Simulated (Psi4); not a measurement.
**doublet CH2FNSi− at 4 levels**

We compute a comparison of 4 runs (UHF/STO-3G, UB3LYP/6-31G*, UHSE06/6-311+G**, UTPSSh/6-311+G**) of doublet CH2FNSi−. 

The results are computed with Psi4 1.11.

1 further run of the same task is left out (set aside as unsound or not needed).

### Step 1. The molecule

CH2FNSi−: 6 atoms, total charge -1, spin state doublet. As SMILES of the parent species, `FC1=N[SiH2]1`. The coordinates come from a PBE0-D4/def2-TZVP relaxation. That shape belongs to the parent species and isn't relaxed for this state.

Bond lengths: F1–C2 1.313 Å, C2–N3 1.261 Å, C2–Si4 1.766 Å, N3–Si4 1.801 Å, Si4–H5 1.477 Å, Si4–H6 1.477 Å. Angles: F1–C2–N3 128.8°, F1–C2–Si4 160.4°, N3–C2–Si4 70.8°, C2–N3–Si4 67.8°, C2–Si4–N3 41.4°, C2–Si4–H5 122.2°, C2–Si4–H6 122.2°, N3–Si4–H5 118.8°, N3–Si4–H6 118.8°, H5–Si4–H6 113.7°.

### Step 2. The energy at UHF/STO-3G (run 1)

job.dat reads:

```
memory 1.6 GB

molecule {
  -1 2
  F
  C 1 1.313466
  N 2 1.26102 1 128.79886
  Si 2 1.766013 3 70.80187 1 -179.9944
  H 4 1.476637 2 122.17221 3 -98.46094
  H 4 1.476692 5 113.69389 3 -147.33183
  symmetry c1
  no_reorient
  no_com
}

set {
  basis         STO-3G
  reference     uhf
  puream        true
  e_convergence 1e-09
  d_convergence 1e-08
  scf_type      pk
  maxiter       200
}

energy_value, wavefunction = energy("scf", return_wfn=True)
oeprop(wavefunction, "LOWDIN_CHARGES", "DIPOLE", "QUADRUPOLE")
print_variables()
```

Started as:

```sh
$ psi4 -i job.dat -o job.out -n 1
```

job.out:

```text
[...]
  Running in c1 symmetry.
[...]
  Nuclear repulsion =  147.154574986882665
[...]
  Multiplicity = 2
[...]
  Nalpha       = 20
  Nbeta        = 19
[...]
    Number of basis functions: 26
[...]
   @UHF iter   1:  -475.41638423851009   -1.76616e+00   1.61511e-02 ADIIS/DIIS
[...]
   @UHF iter  18:  -475.58820039868311   -7.38964e-13   6.36704e-09 DIIS
[...]
   @S^2 Observed:                8.099641166E-01
[...]
  @UHF Final Energy:  -475.58820039868311
   => Energetics <=
    Nuclear Repulsion Energy =            147.1545749868826647
    One-Electron Energy =                -967.1831454115579163
    Two-Electron Energy =                 344.4403700259921948
    Total Energy =                       -475.5882003986831137
  UHF NO Occupations:
  HONO-2 :   18  A 1.9965298
  HONO-1 :   19  A 1.9762224
[...]
 Multipole Moments:
 ------------------------------------------------------------------------------------
     Multipole            Electronic (a.u.)      Nuclear  (a.u.)        Total (a.u.)
 ------------------------------------------------------------------------------------
 L = 1.  Multiply by 2.5417464519 to convert [e a0] to [Debye]
 Dipole X            :         -0.0002098            0.0003628            0.0001530
 Dipole Y            :         -0.9191098            1.8839427            0.9648328
 Dipole Z            :         -5.3164371            5.1918819           -0.1245552
 Magnitude           :                                                    0.9728394
 L = 2.  Multiply by 1.3450342976 to convert [e a0^2] to [Debye ang]
 Quadrupole XX       :        -32.4852297           10.9159874          -21.5692423
 Quadrupole XY       :         -0.0050189            0.0048335           -0.0001854
[...]
```

It took 2.6 s on 1 thread of Intel Xeon Platinum 8488C (Sapphire Rapids), shared host; peak memory 0.18 GiB.

### Step 3. Energy and gradient at UB3LYP/6-31G(d) (Cartesian functions) (run 2)

ch2fnsi.in reads:

```
memory 1.6 GB

molecule {
  -1 2
  F
  C 1 r2
  N 2 r3 1 a3
  Si 2 r4 3 a4 1 d4
  H 4 r5 2 a5 3 d5
  H 4 r6 5 a6 3 d6

  r2 = 1.313466
  r3 = 1.26102
  a3 = 128.79886
  r4 = 1.766013
  a4 = 70.80187
  d4 = -179.9944
  r5 = 1.476637
  a5 = 122.17221
  d5 = -98.46094
  r6 = 1.476692
  a6 = 113.69389
  d6 = -147.33183
  symmetry c1
  no_reorient
  no_com
}

set {
  basis 6-31G*
  reference uks
  puream false
  e_convergence 1e-09
  d_convergence 1e-08
  scf_type pk
  dft_radial_points 99
  dft_spherical_points 590
  maxiter 200
}

gradient("b3lyp")
```

Started as:

```sh
$ psi4 -n 1 ch2fnsi.in ch2fnsi.out
```

ch2fnsi.out:

```text
[...]
  Running in c1 symmetry.
[...]
  Nuclear repulsion =  147.154574986882665
[...]
  Multiplicity = 2
[...]
  Nalpha       = 20
  Nbeta        = 19
[...]
    Number of basis functions: 68
[...]
   @UKS iter   1:  -482.77143988044418    2.98777e-01   1.38285e-02 DIIS/ADIIS
[...]
   @UKS iter  18:  -483.27908075532798   -1.64846e-12   5.88916e-09 DIIS
[...]
   @S^2 Observed:                7.525836901E-01
[...]
  @UKS Final Energy:  -483.27908075532798
   => Energetics <=
    Nuclear Repulsion Energy =            147.1545749868826647
    One-Electron Energy =                -967.8328705740159421
    Two-Electron Energy =                 373.5081352435166195
    DFT Exchange-Correlation Energy =     -36.1089204117112956
    Empirical Dispersion Energy =           0.0000000000000000
    VV10 Nonlocal Energy =                  0.0000000000000000
    Total Energy =                       -483.2790807553279819
[...]
  -Total Gradient:
     Atom            X                  Y                   Z
    ------   -----------------  -----------------  -----------------
       1       -0.000003631168     0.011011206571     0.063167556669
       2        0.000010833010    -0.012083171306    -0.026870642401
       3       -0.000002638315     0.037995148947     0.012186445585
       4       -0.000019424403    -0.039215218448    -0.040249212607
       5        0.003576902825     0.001144730349    -0.004120377419
       6       -0.003562046059     0.001155138876    -0.004109415293
[...]
```

Wall time 24 s (1 thread of Intel Xeon Platinum 8488C (Sapphire Rapids), shared host); peak memory 0.83 GiB.

Run 3 isn't shown in full; the table further down has it.

### Step 4. A single-point energy at UTPSSh/6-311+G(d,p) (run 4)

input.in reads:

```
memory 1600 mb

molecule {
  -1 2
  F      1.423100    -1.608300     0.851500
  C      0.513000    -0.815400     0.333600
  N     -0.624100    -1.110900    -0.124500
  Si    -0.284400     0.654600    -0.233900
  H      0.001700     1.243400    -1.557500
  H     -0.987300     1.572700     0.684600
  symmetry c1
}

set globals {
  basis 6-311+G**
  reference uks
  puream true
  e_convergence 1e-09
  d_convergence 1e-08
  scf_type pk
  dft_radial_points 99
  dft_spherical_points 590
  maxiter 200
}

e_tot, wfn = energy('tpssh', return_wfn=True)
oeprop(wfn, 'WIBERG_LOWDIN_INDICES', 'QUADRUPOLE', 'MULLIKEN_CHARGES')
print_variables()
```

Started as:

```sh
$ psi4 input.in input.out -n 1
```

input.out:

```text
[...]
  Running in c1 symmetry.
[...]
  Nuclear repulsion =  147.154559357075527
[...]
  Multiplicity = 2
[...]
  Nalpha       = 20
  Nbeta        = 19
[...]
    Number of basis functions: 108
[...]
   @UKS iter   1:  -482.71491434350742    4.05541e-01   1.04712e-02 DIIS/ADIIS
[...]
   @UKS iter  18:  -483.40121448355188   -7.84439e-12   8.74047e-09 DIIS
[...]
   @S^2 Observed:                7.521129264E-01
[...]
  @UKS Final Energy:  -483.40121448355188
   => Energetics <=
    Nuclear Repulsion Energy =            147.1545593570755273
    One-Electron Energy =                -966.2633119605595766
    Two-Electron Energy =                 376.0789534835560062
    DFT Exchange-Correlation Energy =     -40.3714153636238535
    Empirical Dispersion Energy =           0.0000000000000000
    VV10 Nonlocal Energy =                  0.0000000000000000
    Total Energy =                       -483.4012144835518825
[...]
 Multipole Moments:
 ------------------------------------------------------------------------------------
     Multipole            Electronic (a.u.)      Nuclear  (a.u.)        Total (a.u.)
 ------------------------------------------------------------------------------------
 L = 1.  Multiply by 2.5417464519 to convert [e a0] to [Debye]
 Dipole X            :          3.6520158           -2.4673359            1.1846798
 Dipole Y            :         -5.6557771            4.6150523           -1.0407248
 Dipole Z            :          2.4411798           -1.7659061            0.6752737
 Magnitude           :                                                    1.7153918
 L = 2.  Multiply by 1.3450342976 to convert [e a0^2] to [Debye ang]
 Quadrupole XX       :       -122.0931153           84.1179386          -37.9751767
 Quadrupole XY       :         70.9605620          -71.0028856           -0.0423236
[...]
```

Wall time 1.9 min (1 thread of Intel Xeon Platinum 8488C (Sapphire Rapids), shared host); peak memory 0.59 GiB.

### Step 5. The series

```csv
run,level,task,Cartesian functions,energy (Eh),HOMO energy (eV),LUMO energy (eV),⟨S²⟩,wall time
1,UHF/STO-3G,energy,no,-475.588200,5.45,17.23,0.810,2.6 s
2,UB3LYP/6-31G* (Cartesian functions),gradient,yes,-483.279081,3.47,5.64,0.753,24 s
3,UHSE06/6-311+G**,energy,no,-483.088393,2.10,3.06,0.752,68 s
4,UTPSSh/6-311+G**,energy,no,-483.401214,2.12,3.10,0.752,1.9 min
```

### Step 6. Results

```
                                 quantity          value
                      run 4: total energy  -483.40121 Eh
run 4: HOMO energy (highest over α and β)        2.12 eV
 run 4: LUMO energy (lowest over α and β)        3.10 eV
                              run 4: ⟨S²⟩          0.752
```

Totals of different functionals can't be ranked against each other. In runs 1, 2, 3, 4 the HOMO lies above zero, so the outermost electron may be held by the basis alone. In run 1 the basis is minimal, so the values are rough. All runs together took 3.4 min, the longest 1.9 min.
